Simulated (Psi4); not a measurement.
# B3LYP/6-31G(d) (spherical functions) run of BBrCl2 (bromodichloroborane)

Aim: the vertical ionisation energy of BBrCl2 (bromodichloroborane) at B3LYP/6-31G* (spherical functions), from 2 runs. 

The results are computed with Psi4 1.11.

## Step 1: The structure to begin with

BBrCl2: 4 atoms, total charge 0, spin state singlet. As SMILES, `ClB(Cl)Br`. The shape is that of a PBE0-D4/def2-TZVP optimisation.

Bond lengths: Cl1–B2 1.735 Å, B2–Cl3 1.735 Å, B2–Br4 1.901 Å. Angles: Cl1–B2–Cl3 120.1°, Cl1–B2–Br4 119.9°, Cl3–B2–Br4 119.9°.

## Step 2: Energy and gradient at B3LYP/6-31G(d) (spherical functions)

run.py reads:

```python
import psi4

psi4.set_memory('1600 MB')
psi4.set_num_threads(1)
psi4.core.set_output_file('output.dat', False)

molecule = psi4.geometry("""
0 1
Cl     0.582100     0.666000     1.510800
B      0.037200    -0.038100     0.022100
Cl     0.444300    -1.679200    -0.365600
Br    -1.008100     0.991100    -1.187600
units angstrom
symmetry c1
""")

psi4.set_options({
    'puream': True,
    'e_convergence': 1e-09,
    'd_convergence': 1e-08,
    'scf_type': 'pk',
    'dft_radial_points': 99,
    'dft_spherical_points': 590,
})

result, w = psi4.gradient('b3lyp/6-31G*', return_wfn=True)
psi4.oeprop(w, 'QUADRUPOLE', 'LOWDIN_CHARGES', 'WIBERG_LOWDIN_INDICES')
print('gradient / Eh bohr^-1')
print(result.np.round(6))
print(f'energy = {w.energy():.10f} Eh')
```

The run is started by

```console
$ python run.py
```

output.dat:

```text
[...]
  Running in c1 symmetry.
[...]
  Nuclear repulsion =  351.409229119585689
[...]
  Multiplicity = 1
[...]
  Nalpha       = 37
  Nbeta        = 37
[...]
    Number of basis functions: 82
[...]
   @RKS iter   1: -3518.92208723656040   -1.09899e+00   1.77464e-02 DIIS/ADIIS
[...]
   @RKS iter  11: -3519.22563712243618   -2.27374e-12   1.58768e-09 DIIS
[...]
  @RKS Final Energy: -3519.22563712243618
   => Energetics <=
    Nuclear Repulsion Energy =            351.4092291195856887
    One-Electron Energy =               -5585.8937195016569603
    Two-Electron Energy =                1837.5398379172713703
    DFT Exchange-Correlation Energy =    -122.2809846576359831
    Empirical Dispersion Energy =           0.0000000000000000
    VV10 Nonlocal Energy =                  0.0000000000000000
    Total Energy =                      -3519.2256371224361828
[...]
  -Total Gradient:
     Atom            X                  Y                   Z
    ------   -----------------  -----------------  -----------------
       1       -0.002756370230    -0.003635307083    -0.007597440244
       2       -0.000062018748     0.000071677107    -0.000023054195
       3       -0.002042836505     0.008345438766     0.002005960528
       4        0.004865025898    -0.004785510237     0.005618889202
[...]
 Multipole Moments:
 ------------------------------------------------------------------------------------
     Multipole            Electronic (a.u.)      Nuclear  (a.u.)        Total (a.u.)
 ------------------------------------------------------------------------------------
 L = 1.  Multiply by 2.5417464519 to convert [e a0] to [Debye]
 Dipole X            :         -4.4885425            4.4863051           -0.0022375
 Dipole Y            :          4.4189857           -4.4166878            0.0022979
 Dipole Z            :         -5.1931507            5.1907745           -0.0023762
 Magnitude           :                                                    0.0039916
 L = 2.  Multiply by 1.3450342976 to convert [e a0^2] to [Debye ang]
 Quadrupole XX       :       -180.4934873          144.8401225          -35.6533648
 Quadrupole XY       :        132.3187164         -132.2168577            0.1018586
[...]
```

On the terminal:

```text
gradient / Eh bohr^-1
[[-2.756e-03 -3.635e-03 -7.597e-03]
 [-6.200e-05  7.200e-05 -2.300e-05]
 [-2.043e-03  8.345e-03  2.006e-03]
 [ 4.865e-03 -4.786e-03  5.619e-03]]
energy = -3519.2256371224 Eh
```

Run time: 21 s. Hardware: 1 thread of AMD EPYC 7R43 (Zen 3), shared host; peak memory 0.67 GiB.

## Step 3: The doublet cation: a single-point energy at UB3LYP/6-31G(d) (spherical functions)

job.json reads:

```json
{
  "schema_name": "qcschema_input",
  "schema_version": 1,
  "molecule": {
    "schema_name": "qcschema_molecule",
    "schema_version": 2,
    "symbols": ["Cl", "B", "Cl", "Br"],
    "geometry": [1.10000958, 1.2585576, 2.85499823, 0.07029781, -0.07199857, 0.04176295, 0.83960532, -3.17322811, -0.69088387, -1.90503291, 1.87290756, -2.24423875],
    "molecular_charge": 1,
    "molecular_multiplicity": 2,
    "fix_symmetry": "c1",
    "fix_com": true,
    "fix_orientation": true
  },
  "driver": "energy",
  "model": {
    "method": "b3lyp",
    "basis": "6-31G*"
  },
  "keywords": {
    "reference": "uks",
    "puream": true,
    "e_convergence": 1e-09,
    "d_convergence": 1e-08,
    "scf_type": "pk",
    "dft_radial_points": 99,
    "dft_spherical_points": 590,
    "maxiter": 200,
    "scf_properties": ["DIPOLE", "LOWDIN_CHARGES", "MULLIKEN_CHARGES"]
  }
}
```

The run is started by

```console
$ psi4 --qcschema job.json -n 1 --memory 1600MB
```

stdout, cut to the lines that bear on the results:

```text
[...]
  Running in c1 symmetry.
[...]
  Nuclear repulsion =  351.409228964059366
[...]
  Multiplicity = 2
[...]
  Nalpha       = 37
  Nbeta        = 36
[...]
    Number of basis functions: 82
[...]
   @UKS iter   1: -3518.56289077397514   -7.39795e-01   1.73293e-02 ADIIS/DIIS
[...]
   @UKS iter  14: -3518.82913353618915   -1.13687e-11   6.59998e-09 DIIS
[...]
   @S^2 Observed:                7.526872685E-01
[...]
  @UKS Final Energy: -3518.82913353618915
   => Energetics <=
    Nuclear Repulsion Energy =            351.4092289640593663
    One-Electron Energy =               -5567.3093376881861332
    Two-Electron Energy =                1819.0622125068744026
    DFT Exchange-Correlation Energy =    -121.9912373189368111
    Empirical Dispersion Energy =           0.0000000000000000
    VV10 Nonlocal Energy =                  0.0000000000000000
    Total Energy =                      -3518.8291335361891470
[...]
 Multipole Moments:
 ------------------------------------------------------------------------------------
     Multipole            Electronic (a.u.)      Nuclear  (a.u.)        Total (a.u.)
 ------------------------------------------------------------------------------------
 L = 1.  Multiply by 2.5417464519 to convert [e a0] to [Debye]
 Dipole X            :         32.9548053          -33.3512095           -0.3964042
 Dipole Y            :        -32.2547779           32.6423731            0.3875952
 Dipole Z            :         41.0510127          -41.5495974           -0.4985847
 Magnitude           :                                                    0.7456225
[...]
  Mulliken Charges: (a.u.)
   Center  Symbol    Alpha    Beta     Spin     Total
       1    CL     8.49619  8.24435  0.25184  0.25946
       2     B     2.45259  2.51847 -0.06588  0.02894
       3    CL     8.49626  8.24427  0.25199  0.25946
       4    BR    17.55495 16.99290  0.56205  0.45214
   Total alpha = 37.00000, Total beta = 36.00000, Total charge =  1.00000
  Lowdin Charges: (a.u.)
   Center  Symbol    Alpha    Beta     Spin     Total
       1    CL     8.43024  8.18534  0.24490  0.38442
       2     B     2.64544  2.68281 -0.03737 -0.32824
[...]
```

The result, in JSON:

```text
{
 "driver": "energy",
 "model": {
  "method": "b3lyp",
  "basis": "6-31G*"
 },
 "success": true,
 "return_result": -3518.829133536189,
 "properties": {
  "calcinfo_nbasis": 82,
  "calcinfo_nmo": 82,
  "calcinfo_nalpha": 37,
  "calcinfo_nbeta": 36,
  "calcinfo_natom": 4,
  "nuclear_repulsion_energy": 351.40922896405937,
  "return_energy": -3518.829133536189,
  "scf_one_electron_energy": -5567.309337688186,
  "scf_two_electron_energy": 1819.0622125068744,
  "scf_xc_energy": -121.99123731893681,
  "scf_dipole_moment": [-0.3964041874513953, 0.38759517447903136, -0.498584664592542],
  "scf_total_energy": -3518.829133536189,
  "scf_iterations": 14
 }
}
```

Wall time 18 s (1 thread of AMD EPYC 7R43 (Zen 3), shared host); peak memory 0.67 GiB.

## Step 4: What came out

At B3LYP/6-31G* (spherical functions):

| quantity | value |
| --- | --- |
| singlet BBrCl2: total energy | -3519.22564 Eh |
| singlet BBrCl2: dipole moment | 0.01 D |
| singlet BBrCl2: HOMO energy | -8.33 eV |
| singlet BBrCl2: LUMO energy | -1.92 eV |
| singlet BBrCl2: HOMO–LUMO gap | 6.41 eV |
| singlet BBrCl2: largest force on an atom | 0.456 eV/Å |
| doublet cation: total energy | -3518.82913 Eh |
| doublet cation: HOMO energy (highest over α and β) | -15.10 eV |
| doublet cation: LUMO energy (lowest over α and β) | -13.22 eV |
| doublet cation: ⟨S²⟩ | 0.753 |
| vertical ionisation energy (to the doublet cation) | 10.789 eV |

**Reading.** The vertical ionisation energy comes to 10.79 eV (1041 kJ/mol). The largest force (singlet BBrCl2) is 0.46 eV/Å: the shape isn't a stationary point for this species at this level. −ε(HOMO) before ionisation, 8.33 eV, is 2.46 eV below this ionisation energy.
